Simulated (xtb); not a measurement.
**CH3BFNO (SMILES NB1OC1F) at GFN2-xTB**

Aim: a structure relaxation of CH3BFNO. 

Program for the calculation: xtb 6.7.1.

1 further run of the same task is left out (set aside as unsound or not needed).

## (1) Starting point

The species is CH3BFNO (8 atoms), meant as a singlet with charge 0. SMILES: `NB1OC1F`. The shape comes from a force field and isn't a relaxed structure. The run starts from this shape.

Bond lengths: N1–B2 1.457 Å, B2–O3 1.485 Å, B2–C4 1.632 Å, O3–C4 1.457 Å, C4–F5 1.326 Å, N1–H6 1.082 Å, N1–H7 1.054 Å, C4–H8 1.090 Å. Some angles: N1–B2–O3 148.9°, N1–B2–C4 141.1°, O3–B2–C4 55.5°, B2–O3–C4 67.4°, B2–C4–O3 57.1°, B2–C4–F5 113.7°, O3–C4–F5 110.8°, B2–N1–H6 109.4°, B2–N1–H7 110.3°, B2–C4–H8 118.5°.

## (2) A geometry optimisation at GFN2-xTB

Input file mol.coord:

```
$coord
     -1.869317082480      2.061880174579     -0.998720256865  n
     -0.699198666112     -0.258703506461     -0.088439182632  b
     -0.390417417348     -2.152209083336      1.958701128175  o
      2.015014966688     -1.358335138381      0.877966757501  c
      3.228786056536      0.180090899677      2.439069509054  f
     -3.868080404496      1.744406185642     -1.291627806182  h
     -1.152732936022      2.538847048435     -2.794149047872  h
      2.909611314086     -2.863879941870     -0.208058846321  h
$end
```

Started as:

```bash
xtb mol.coord --json --gfn 2 -o | tee out.txt
```

The log of the run:

```text
* xtb version 6.7.1
[...]
          :  # basis functions                  23          :
[...]
          :  # electrons                        28          :
[...]
          :  Hamiltonian                  GFN2-xTB          :
[...]
          :  net charge                          0          :
          :  unpaired electrons                  0          :
[...]
   *** convergence criteria satisfied after 12 iterations ***
[...]
   *** GEOMETRY OPTIMIZATION CONVERGED AFTER 13 ITERATIONS ***
[...]
   *** convergence criteria satisfied after 3 iterations ***
[...]
         ::                     SUMMARY                     ::
         :::::::::::::::::::::::::::::::::::::::::::::::::::::
         :: total energy             -16.640599428727 Eh    ::
         :: gradient norm              0.000686067893 Eh/a0 ::
         :: HOMO-LUMO gap              6.219263174285 eV    ::
         ::.................................................::
         :: SCC energy               -16.770846974384 Eh    ::
         :: -> isotropic ES            0.071617976489 Eh    ::
         :: -> anisotropic ES         -0.001597670737 Eh    ::
         :: -> anisotropic XC         -0.004488630646 Eh    ::
         :: -> dispersion             -0.002943913880 Eh    ::
         :: repulsion energy           0.130247545657 Eh    ::
         :: add. restraining           0.000000000000 Eh    ::
         :: total charge               0.000000000000 e     ::
         :::::::::::::::::::::::::::::::::::::::::::::::::::::
[...]
        14        2.0000           -0.4030824             -10.9684 (HOMO)
        15                         -0.1745287              -4.7492 (LUMO)
[...]
     #   Z          covCN         q      C6AA      α(0)
     1   7 n        2.561    -0.323    28.345     7.907
     2   5 b        2.533     0.358    17.413     7.203
     3   8 o        1.636    -0.353    19.976     6.033
     4   6 c        3.461     0.165    19.935     6.724
     5   9 f        0.783    -0.259    11.864     4.069
     6   1 h        0.860     0.191     1.153     1.682
     7   1 h        0.860     0.184     1.190     1.709
     8   1 h        0.925     0.037     2.485     2.465
[...]
     #   Z sym  total        # sym  WBO       # sym  WBO       # sym  WBO
 ---------------------------------------------------------------------------
     1   7 n    3.345 --     2 b    1.364     7 h    0.951     6 h    0.943
     2   5 b    3.442 --     1 n    1.364     3 o    1.133     4 c    0.911
     3   8 o    2.211 --     2 b    1.133     4 c    0.931
     4   6 c    3.758 --     8 h    0.961     3 o    0.931     5 f    0.924
                             2 b    0.911
     5   9 f    1.015 --     4 c    0.924
     6   1 h    0.964 --     1 n    0.943
     7   1 h    0.966 --     1 n    0.951
     8   1 h    0.999 --     4 c    0.961
 ---------------------------------------------------------------------------
[...]
molecular dipole:
                 x           y           z       tot (Debye)
 q only:       -0.794       0.684      -1.428
   full:       -0.890       0.571      -1.410       4.480
molecular quadrupole (traceless):
[...]
          | TOTAL ENERGY              -16.640599428727 Eh   |
          | GRADIENT NORM               0.000686067893 Eh/α |
          | HOMO-LUMO GAP               6.219263174285 eV   |
           -------------------------------------------------
[...]
```

Standard error:

```text
normal termination of xtb
```

It took 0.062 s on 1 thread of Intel Xeon 6975P-C (Granite Rapids), shared host.

The path in brief:

```csv
step,energy from the first frame kept (eV)
0,0.0000
1,-0.8396
2,-1.1673
3,-1.2227
4,-1.2400
5,-1.2680
6,-1.2772
7,-1.2815
8,-1.2825
9,-1.2829
10,-1.2833
11,-1.2834
12,-1.2834
```

After the run. Bond lengths: N1–B2 1.373 Å, B2–O3 1.351 Å, B2–C4 1.508 Å, O3–C4 1.429 Å, C4–F5 1.372 Å, N1–H6 1.005 Å, N1–H7 1.004 Å, C4–H8 1.086 Å. Some angles: N1–B2–O3 142.3°, N1–B2–C4 158.1°, O3–B2–C4 59.7°, B2–O3–C4 65.6°, B2–C4–O3 54.7°, B2–C4–F5 121.1°, O3–C4–F5 112.8°, B2–N1–H6 122.3°, B2–N1–H7 123.7°, B2–C4–H8 129.6°.

## (3) What came out

Level: GFN2-xTB.

| quantity | value |
| --- | --- |
| total energy at the end | -16.64060 Eh |
| dipole moment | 4.48 D |
| HOMO energy | -10.97 eV |
| LUMO energy | -4.75 eV |
| HOMO–LUMO gap | 6.22 eV |
| dispersion energy | -7.73 kJ/mol |
| mean polarisability (D4 model) | 37.8 bohr³ |

What this shows: At the final geometry: Bond lengths: N1–B2 1.373 Å, B2–O3 1.351 Å, B2–C4 1.508 Å, O3–C4 1.429 Å, C4–F5 1.372 Å, N1–H6 1.005 Å, N1–H7 1.004 Å, C4–H8 1.086 Å. Some angles: N1–B2–O3 142.3°, N1–B2–C4 158.1°, O3–B2–C4 59.7°, B2–O3–C4 65.6°, B2–C4–O3 54.7°, B2–C4–F5 121.1°, O3–C4–F5 112.8°, B2–N1–H6 122.3°, B2–N1–H7 123.7°, B2–C4–H8 129.6°. The optimisation took 13 steps and changed the energy by -1.283 eV.
